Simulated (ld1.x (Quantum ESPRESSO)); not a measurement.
# Pseudopotential generation for Pr: PAW, PBE

Task: generate the file, and judge it by its errors in other configurations, its logarithmic derivatives, its ghosts and its cutoff.

Method: ld1.x (Quantum ESPRESSO) 7.5, PBE, scalar-relativistic.

**1. The design**

Typed settings, in words:

- element: praseodymium (Pr, Z = 59)
- type: PAW
- frozen core: [Kr] 4d10
- valence charge: 13
- reference configuration: 4f3 5s2 5p6 5d0 6s2 6p0
- partial waves: 5s (bound): rcut 1.95, rcutus 2.05 bohr; 6s (bound): rcut 1.95, rcutus 2.05 bohr; 5p (bound): rcut 2.50, rcutus 3.15 bohr; 6p (bound, empty): rcut 2.50, rcutus 3.15 bohr; 5d (bound, empty): rcut 2.50, rcutus 3.30 bohr; 5d channel at 0.35 Ry: rcut 2.50, rcutus 3.30 bohr; 4f (bound): rcut 1.10, rcutus 1.35 bohr; 4f channel at 2.8 Ry: rcut 1.10, rcutus 1.35 bohr
- local potential: all-electron potential smoothed inside 3.15 bohr (lloc = -1)
- core correction: Bessel-smoothed model core inside 1.40 bohr
- augmentation charge: PSQ, inside the norm-conserving radii

**2. Generating the potential**

Contents of Pr.in:

```
 &input
   title='Pr', zed=59., rel=1, dft='PBE', iswitch=3,
   config='[Xe] 4f3 5d0 6s2 6p0',
   nld=4, rlderiv=3.60, eminld=-5.0, emaxld=5.0, deld=0.02
 /
 &inputp
   pseudotype=3, lpaw=.true., tm=.true., lloc=-1, rcloc=3.15,
   nlcc=.true., new_core_ps=.true., rcore=1.40,
   which_augfun='PSQ', rmatch_augfun_nc=.true.,
   file_pseudopw='Pr.UPF', file_wfcaegen='ae.wfc', file_wfcncgen='nc.wfc', file_beta='beta', file_chi='chi', file_wfcusgen='us.wfc'
 /
8
5S  1  0   2.00   0.00  1.95  2.05  0.0
6S  2  0   2.00   0.00  1.95  2.05  0.0
5P  2  1   6.00   0.00  2.50  3.15  0.0
6P  3  1   0.00   0.00  2.50  3.15  0.0
5D  3  2   0.00   0.00  2.50  3.30  0.0
5D  3  2   0.00   0.35  2.50  3.30  0.0
4F  4  3   3.00   0.00  1.10  1.35  0.0
4F  4  3   0.00   2.80  1.10  1.35  0.0
 &test
   configts(1)='4f3 5s2 5p6 5d0 6s2 6p0'
 /
```

Run with:

```console
$ ld1.x < Pr.in > Pr.out
```

The output, Pr.out (without the banner and most projector matrices):

```text
     Program LD1 v.7.5
     --------------------------- All-electron run ----------------------------

     Pr
     scalar relativistic calculation

     atomic number is 59.00
     dft =PBE   lsd =0 sic =0 latt =0  beta=0.20 tr2=1.0E-14
     Exchange-correlation= PBE
                           (   1   4   3   4   0   0   0)
     mesh =1255 r(mesh) =  99.23220 a.u. xmin = -7.00 dx = 0.01250
     1 Ry =  13.60569312 eV, c = 137.03599908

     n l     nl                  e(Ry)          e(Ha)          e(eV)
     1 0     1S 1( 2.00)     -3073.5350     -1536.7675    -41817.5742
     2 0     2S 1( 2.00)      -494.4535      -247.2267     -6727.3822
     2 1     2P 1( 6.00)      -442.4011      -221.2006     -6019.1736
     3 0     3S 1( 2.00)      -106.6744       -53.3372     -1451.3792
     3 1     3P 1( 6.00)       -90.1906       -45.0953     -1227.1060
     4 0     4S 1( 2.00)       -21.2035       -10.6018      -288.4886
     4 1     4P 1( 6.00)       -15.8194        -7.9097      -215.2338
     3 2     3D 1(10.00)       -67.0594       -33.5297      -912.3895
     5 0     5S 1( 2.00)        -2.8684        -1.4342       -39.0260
     5 1     5P 1( 6.00)        -1.5782        -0.7891       -21.4720
     4 2     4D 1(10.00)        -8.1219        -4.0610      -110.5042
     4 3     4F 1( 3.00)        -0.0919        -0.0459        -1.2501
     5 2     5D 1( 0.00)        -0.1487        -0.0743        -2.0230
     6 0     6S 1( 2.00)        -0.2544        -0.1272        -3.4616
     6 1     6P 1( 0.00)        -0.0915        -0.0457        -1.2446

     final scf error:  9.3E-15 reached in  35 iterations

     Etot =  -18474.668431 Ry,   -9237.334216 Ha, -251360.669226 eV

     Ekin =   19622.613744 Ry,    9811.306872 Ha,  266979.260866 eV
     Encl =  -44822.601616 Ry,  -22411.300808 Ha, -609842.562557 eV
     Eh   =    7156.830563 Ry,    3578.415282 Ha,   97373.640376 eV
     Exc  =    -431.511122 Ry,    -215.755561 Ha,   -5871.007909 eV

     normalization and overlap integrals

     s(1S/1S) =  1.000000  <r> =   0.0241  <r2> =    0.0008  r(max) =   0.0153
     s(2S/2S) =  1.000000  <r> =   0.1031  <r2> =    0.0125  r(max) =   0.0872
     s(2P/2P) =  1.000000  <r> =   0.0905  <r2> =    0.0100  r(max) =   0.0705
     s(3S/3S) =  1.000000  <r> =   0.2723  <r2> =    0.0847  r(max) =   0.2491
     s(3P/3P) =  1.000000  <r> =   0.2704  <r2> =    0.0848  r(max) =   0.2429
     s(4S/4S) =  1.000000  <r> =   0.6225  <r2> =    0.4371  r(max) =   0.5755
     s(4P/4P) =  1.000000  <r> =   0.6594  <r2> =    0.4944  r(max) =   0.6050
     s(3D/3D) =  1.000000  <r> =   0.2475  <r2> =    0.0722  r(max) =   0.2014
     s(5S/5S) =  1.000000  <r> =   1.5077  <r2> =    2.5567  r(max) =   1.3464
     s(5P/5P) =  1.000000  <r> =   1.7670  <r2> =    3.5489  r(max) =   1.5257
     s(4D/4D) =  1.000000  <r> =   0.7272  <r2> =    0.6138  r(max) =   0.6360
     s(4F/4F) =  1.000001  <r> =   1.2101  <r2> =    2.1622  r(max) =   0.6942
     s(5D/5D) =  1.000000  <r> =   3.3279  <r2> =   13.7383  r(max) =   2.2761
     s(6S/6S) =  1.000000  <r> =   4.4989  <r2> =   22.9516  r(max) =   3.8476
     s(6P/6P) =  1.000000  <r> =   6.1811  <r2> =   43.8095  r(max) =   5.1293

     ------------------------ End of All-electron run ------------------------

     --------------------- Generating PAW atomic setup --------------------

      Generating local potential from pseudized AE potential:
      Matching radius rcloc =   3.1500

      Local pseudo, rcloc= 3.150 Estimated cut-off energy=     2.49 Ry

      Computing core charge for nlcc:

       r > 1.42 : true rho core
      Core charge pseudized with two Bessel functions
      Integrated core pseudo-charge :   8.62
      Wfc-us  5S rcutus= 2.059  Estimated cut-off energy=    12.44 Ry
      Wfc-us  6S rcutus= 2.059  Estimated cut-off energy=    23.12 Ry
      Wfc-us  5P rcutus= 3.150  Estimated cut-off energy=     8.79 Ry
      Wfc-us  6P rcutus= 3.150  Estimated cut-off energy=    16.46 Ry
      Wfc-us  5D rcutus= 3.312  Estimated cut-off energy=    10.40 Ry
      Wfc-us  5D rcutus= 3.312  Estimated cut-off energy=    13.88 Ry
      Wfc-us  4F rcutus= 1.346  Estimated cut-off energy=    86.43 Ry
      Wfc-us  4F rcutus= 1.346  Estimated cut-off energy=   141.01 Ry

     Required augmentation: PSQ   radius:    3.300000

     Q pseudized with Bessel functions
     Expected ecutrho=     479.3098 due to l1=  3   l2=  3

     Estimated PAW energy = -507.901503 Ryd

     The PAW screened D coefficients
     1.66845     0.54229     0.00000     0.00000     0.00000     0.00000
     0.00000     0.00000
     0.54229     0.15810     0.00000     0.00000     0.00000     0.00000
     0.00000     0.00000
     0.00000     0.00000    -0.90967     0.16669     0.00000     0.00000
     0.00000     0.00000
     0.00000     0.00000     0.16669    -0.07292     0.00000     0.00000
     0.00000     0.00000
     0.00000     0.00000     0.00000     0.00000    -0.11416    -0.07478
     0.00000     0.00000
     0.00000     0.00000     0.00000     0.00000    -0.07478    -0.04818
     0.00000     0.00000
     0.00000     0.00000     0.00000     0.00000     0.00000     0.00000
    -5.07738    -3.43231
     0.00000     0.00000     0.00000     0.00000     0.00000     0.00000
    -3.43231    -5.06609

     The PAW descreened D coefficients (US)
    -1.70803    -0.56229     0.00000     0.00000     0.00000     0.00000
     0.00000     0.00000
    -0.56229    -0.18558     0.00000     0.00000     0.00000     0.00000
     0.00000     0.00000
     0.00000     0.00000     0.48478    -0.34383     0.00000     0.00000
     0.00000     0.00000
     0.00000     0.00000    -0.34383    -1.19075     0.00000     0.00000
     0.00000     0.00000
     0.00000     0.00000     0.00000     0.00000     0.07416     0.11264
     0.00000     0.00000
     0.00000     0.00000     0.00000     0.00000     0.11264     0.12321
     0.00000     0.00000
     0.00000     0.00000     0.00000     0.00000     0.00000     0.00000
    -2.85783    -2.05673
     0.00000     0.00000     0.00000     0.00000     0.00000     0.00000
    -2.05673    -4.31179

     ------------------- End of pseudopotential generation -------------------

     [... the all-electron block is printed once more ...]


     Computing logarithmic derivative in   3.59208
     Computing logarithmic derivative in   3.59208
     Computing the partial wave expansion
     R is outside the sphere for l=    0 j= 0.00
     R is outside the sphere for l=    0 j= 0.00
     R is outside the sphere for l=    1 j= 0.00
     R is outside the sphere for l=    1 j= 0.00
     R is outside the sphere for l=    2 j= 0.00
     R is outside the sphere for l=    2 j= 0.00
     R is outside the sphere for l=    3 j= 0.00
     R is outside the sphere for l=    3 j= 0.00

     ---------------------- Testing the pseudopotential ----------------------

     Pr
     scalar relativistic calculation

     atomic number is 59.00   valence charge is 13.00
     dft = SLA  PW   PBX  PBC   lsd =0 sic =0 latt =0  beta=0.20 tr2=1.0E-14
     mesh =1255 r(mesh) =  99.23220 xmin = -7.00 dx = 0.01250

     n l     nl             e AE (Ry)        e PS (Ry)    De AE-PS (Ry)
     4 3     4F   1( 3.00)       -0.09188       -0.09201        0.00013
     1 0     5S   1( 2.00)       -2.86836       -2.86847        0.00011
     2 1     5P   1( 6.00)       -1.57816       -1.57827        0.00010
     3 2     5D   1( 0.00)       -0.14869       -0.14876        0.00007
     2 0     6S   1( 2.00)       -0.25442       -0.25447        0.00005
     3 1     6P   1( 0.00)       -0.09148       -0.09152        0.00004

     eps = 1.4E-16  iter =  9

     Etot =  -18474.668431 Ry,   -9237.334216 Ha, -251360.669226 eV
     Etotps =  -507.901510 Ry,    -253.950755 Ha,   -6910.352088 eV

     Ekin =     180.958540 Ry,      90.479270 Ha,    2462.066367 eV
     Encl =    -339.245422 Ry,    -169.622711 Ha,   -4615.669110 eV
     Ehrt =      81.896288 Ry,      40.948144 Ha,    1114.255764 eV
     Ecxc =    -431.510916 Ry,    -215.755458 Ha,   -5871.005108 eV
     (Ecc =     -15.808549 Ry,      -7.904275 Ha,    -215.086267 eV)

     ---------------------- End of pseudopotential test ----------------------
```

Wall time 1.6 s (1 thread of Neoverse-V2, shared host). This counts the later configuration tests of the new file too.

All-electron and pseudo partial waves u(r) = r·R(r), from the program's wave files:

```
r (bohr)   4f AE   4f PS    5d AE   5d PS
   0.165  0.1573  0.0039   0.1515  0.0008
   0.330  0.5609  0.0533  -0.0638  0.0063
   0.495  0.8319  0.2070  -0.2295  0.0204
   0.660  0.9197  0.4492  -0.2038  0.0461
   0.825  0.8974  0.6732  -0.0751  0.0844
   0.990  0.8284  0.7732   0.0788  0.1347
   1.155  0.7461  0.7438   0.2205  0.1947
   1.320  0.6648  0.6648   0.3368  0.2609
   1.485  0.5893  0.5893   0.4256  0.3286
   1.650  0.5211  0.5211   0.4889  0.3930
   1.815  0.4605  0.4605   0.5308  0.4500
   1.980  0.4072  0.4072   0.5557  0.4960
   2.145  0.3607  0.3607   0.5675  0.5290
   2.310  0.3203  0.3203   0.5696  0.5485
   2.475  0.2853  0.2853   0.5646  0.5555
   2.640  0.2549  0.2549   0.5546  0.5523
   2.805  0.2287  0.2287   0.5413  0.5415
   2.970  0.2058  0.2058   0.5258  0.5263
   3.135  0.1860  0.1860   0.5090  0.5091
   3.300  0.1688  0.1688   0.4914  0.4914
   3.465  0.1537  0.1537   0.4735  0.4735
   3.630  0.1404  0.1404   0.4556  0.4556
   3.795  0.1287  0.1287   0.4377  0.4377
   3.960  0.1183  0.1183   0.4198  0.4198
   4.125  0.1089  0.1089   0.4021  0.4021
   4.290  0.1005  0.1005   0.3846  0.3846
```

**3. Configuration tests**

Contents of Pr.test.in:

```
 &input
   title='Pr', zed=59., rel=1, dft='PBE', iswitch=2,
   config='[Xe] 4f3 5d0 6s2 6p0'
 /
 &test
   file_pseudo='Pr.UPF', nconf=8,
   configts(1)='4f3 5s2 5p6 5d0 6s2 6p0',
   configts(2)='4f3 5s2 5p6 5d0 6s1 6p0',
   configts(3)='4f3 5s2 5p6 5d0 6s0 6p0',
   configts(4)='4f2 5s2 5p6 5d0 6s0 6p0',
   configts(5)='4f2 5s2 5p6 5d1 6s1 6p0',
   configts(6)='4f4 5s2 5p6 5d0 6s0 6p0',
   configts(7)='4f3 5s2 5p6 5d0 6s0 6p1',
   configts(8)='4f3 5s2 5p6 5d0.5 6s1.5 6p0'
 /
```

Run with:

```console
$ ld1.x < Pr.test.in > Pr.test.out
```

Pr.test.out, the pseudopotential blocks:

```text
     ---------------------- Testing the pseudopotential ----------------------

     Pr
     scalar relativistic calculation

     atomic number is 59.00   valence charge is 13.00
     dft =SLA  PW   PBX  PBC   lsd =0 sic =0 latt =0  beta=0.20 tr2=1.0E-14
     mesh =1255 r(mesh) =  99.23220 xmin = -7.00 dx = 0.01250

     n l     nl             e AE (Ry)        e PS (Ry)    De AE-PS (Ry)
     4 3     4F   1( 3.00)       -0.09188       -0.09201        0.00013
     1 0     5S   1( 2.00)       -2.86836       -2.86847        0.00011
     2 1     5P   1( 6.00)       -1.57816       -1.57827        0.00010
     3 2     5D   1( 0.00)       -0.14869       -0.14876        0.00007
     2 0     6S   1( 2.00)       -0.25442       -0.25447        0.00005
     3 1     6P   1( 0.00)       -0.09148       -0.09152        0.00004

     eps = 1.6E-16  iter =  9

     Etot =  -18474.668431 Ry,   -9237.334216 Ha, -251360.669226 eV
     Etotps =  -507.901510 Ry,    -253.950755 Ha,   -6910.352088 eV

     Ekin =     180.958540 Ry,      90.479270 Ha,    2462.066366 eV
     Encl =    -339.245422 Ry,    -169.622711 Ha,   -4615.669110 eV
     Ehrt =      81.896288 Ry,      40.948144 Ha,    1114.255764 eV
     Ecxc =    -431.510916 Ry,    -215.755458 Ha,   -5871.005108 eV
     (Ecc =     -15.808549 Ry,      -7.904275 Ha,    -215.086267 eV)

     ---------------------- End of pseudopotential test ----------------------

     ---------------------- Testing the pseudopotential ----------------------

     Pr
     [...]
     n l     nl             e AE (Ry)        e PS (Ry)    De AE-PS (Ry)
     4 3     4F   1( 3.00)       -0.51664       -0.51557       -0.00108
     1 0     5S   1( 2.00)       -3.29890       -3.29843       -0.00047
     2 1     5P   1( 6.00)       -2.00786       -2.00754       -0.00032
     3 2     5D   1( 0.00)       -0.53977       -0.53955       -0.00022
     2 0     6S   1( 1.00)       -0.59394       -0.59391       -0.00003
     3 1     6P   1( 0.00)       -0.38207       -0.38229        0.00022

     eps = 3.6E-16  iter =  9

     Etot =  -18474.247966 Ry,   -9237.123983 Ha, -251354.948500 eV
     Etotps =  -507.480868 Ry,    -253.740434 Ha,   -6904.628950 eV
     dEtot_ae =       0.420466 Ry
     dEtot_ps =       0.420643 Ry,   Delta E=      -0.000177 Ry

     [...]
     ---------------------- End of pseudopotential test ----------------------

     ---------------------- Testing the pseudopotential ----------------------

     Pr
     [...]
     n l     nl             e AE (Ry)        e PS (Ry)    De AE-PS (Ry)
     4 3     4F   1( 3.00)       -1.01718       -1.01482       -0.00236
     1 0     5S   1( 2.00)       -3.80489       -3.80349       -0.00141
     2 1     5P   1( 6.00)       -2.50940       -2.50836       -0.00103
     3 2     5D   1( 0.00)       -0.99255       -0.99155       -0.00100
     2 0     6S   1( 0.00)       -0.96939       -0.96915       -0.00024
     3 1     6P   1( 0.00)       -0.69991       -0.70295        0.00303

     eps = 2.1E-15  iter =  9

     Etot =  -18473.466989 Ry,   -9236.733495 Ha, -251344.322773 eV
     Etotps =  -506.699777 Ry,    -253.349889 Ha,   -6894.001671 eV
     dEtot_ae =       1.201442 Ry
     dEtot_ps =       1.201733 Ry,   Delta E=      -0.000291 Ry

     [...]
     ---------------------- End of pseudopotential test ----------------------
```

5 tests gave no usable energy difference (4f2 5s2 5p6 5d0 6s0 6p0; 4f2 5s2 5p6 5d1 6s1 6p0; 4f4 5s2 5p6 5d0 6s0 6p0; 4f3 5s2 5p6 5d0 6s0 6p1; others); the test run stopped with "negative rho".

Excitation and ionisation energies from 4f3 5s2 5p6 5d0 6s2 6p0, with the error of the potential.

```csv
valence configuration,charge,ΔE all-electron (eV),error AE − PS (meV)
4f3 5s2 5p6 5d0 6s1 6p0,+1,5.721,-2.4
4f3 5s2 5p6 5d0 6s0 6p0,+2,16.346,-4.0
```

**4. Does it scatter like the atom?**

Taken from the files of the generation run. The phase is arctan(r·u′/u) with u = r·R, unwrapped, with energies in Ry. A pole is an energy at which the radial function vanishes at the test radius. The pseudo phase is shifted by a multiple of π to meet the all-electron one at the reference energy. Levels narrower than the energy grid can be missing from the poles. Left out: p, where the overlap operator is not positive , so their phases aren't trusted. The last column is the largest difference on the grid between −1 and +1 Ry.

| channel | radius (bohr) | reference (Ry) | poles AE | poles PS | window around the reference with phases within 0.05 rad (Ry) | largest difference near zero (rad) |
| --- | --- | --- | --- | --- | --- | --- |
| s | 3.59 | -0.25 | -2.85, 1.30 | -2.85, 1.28 | below 2.7 | 0.002 |
| d | 3.59 | -0.15 | 0.29, 3.86 | 0.29, 3.89 | the whole range | 0.001 |
| f | 3.59 | -0.09 | -0.06, 2.35 | -0.06, 2.35 | below 4.0 | 0.009 |

Phases (rad) along the scan:

```
E (Ry)    f AE    f PS    s AE    s PS
 -5.00   1.451   1.451   1.437   1.437
 -4.48   1.445   1.445   1.427   1.427
 -3.96   1.438   1.438   1.415   1.415
 -3.44   1.429   1.429   1.397   1.397
 -2.92   1.419   1.419   1.240   1.240
 -2.40   1.405   1.405  -1.764  -1.764
 -1.88   1.388   1.388  -1.806  -1.806
 -1.36   1.363   1.363  -1.870  -1.871
 -0.84   1.324   1.324  -2.014  -2.014
 -0.32   1.224   1.224  -2.614  -2.615
  0.20  -1.907  -1.906  -4.222  -4.223
  0.72  -2.280  -2.277  -4.582  -4.584
  1.24  -3.918  -3.912  -4.702  -4.705
  1.76  -4.537  -4.536  -4.777  -4.783
  2.28  -4.698  -4.698  -4.850  -4.866
  2.80  -4.799  -4.799  -4.965  -5.027
  3.32  -4.930  -4.929  -5.309  -5.921
  3.84  -5.386  -5.367  -6.971  -7.492
  4.36  -7.319  -7.282  -7.573  -7.717
  4.88  -7.673  -7.660  -7.713  -7.801
```

**5. Plane-wave convergence, by spherical Bessel functions**

A separate test, outside the generator: the pseudo-atom's Hamiltonian at the reference potential is diagonalised in spherical Bessel functions j_l(qr) that vanish at 20 bohr, with q² up to the cutoff.

No cutoffs are read. The overlap operator is not positive in p (lowest eigenvalue -0.053), so the test is not defined there. The ghost test is not conclusive.

**6. Summary of results**

| quantity | value |
| --- | --- |
| cutoffs | not determined |
| bound ghosts | not determined |
| largest test error (AE − PS) | -4.0 meV, for 4f3 5s2 5p6 5d0 6s0 6p0 (5 tests unsolved) |
| largest phase difference near zero energy, channels read | 0.009 rad |
| lowest eigenvalue of the overlap (Bessel basis) | -0.053 (p) |
| density cutoff estimated by the generator | 479 Ry |

In words: The overlap operator is not positive definite in p, so a plane-wave run would break down once the basis is large enough. The worst unpolarised test, 4f3 5s2 5p6 5d0 6s0 6p0, is off by 4.0 meV on 16.3 eV; by total energies transferability rates as very good where solved. The test run broke off, so later configurations gave nothing; the verdict rests on few tests. No cutoffs are read. Ghosts could not be judged. Near zero energy the phases of the channels with partial waves that could be evaluated agree within 0.009 rad. All of this concerns the isolated atom, not yet a solid.
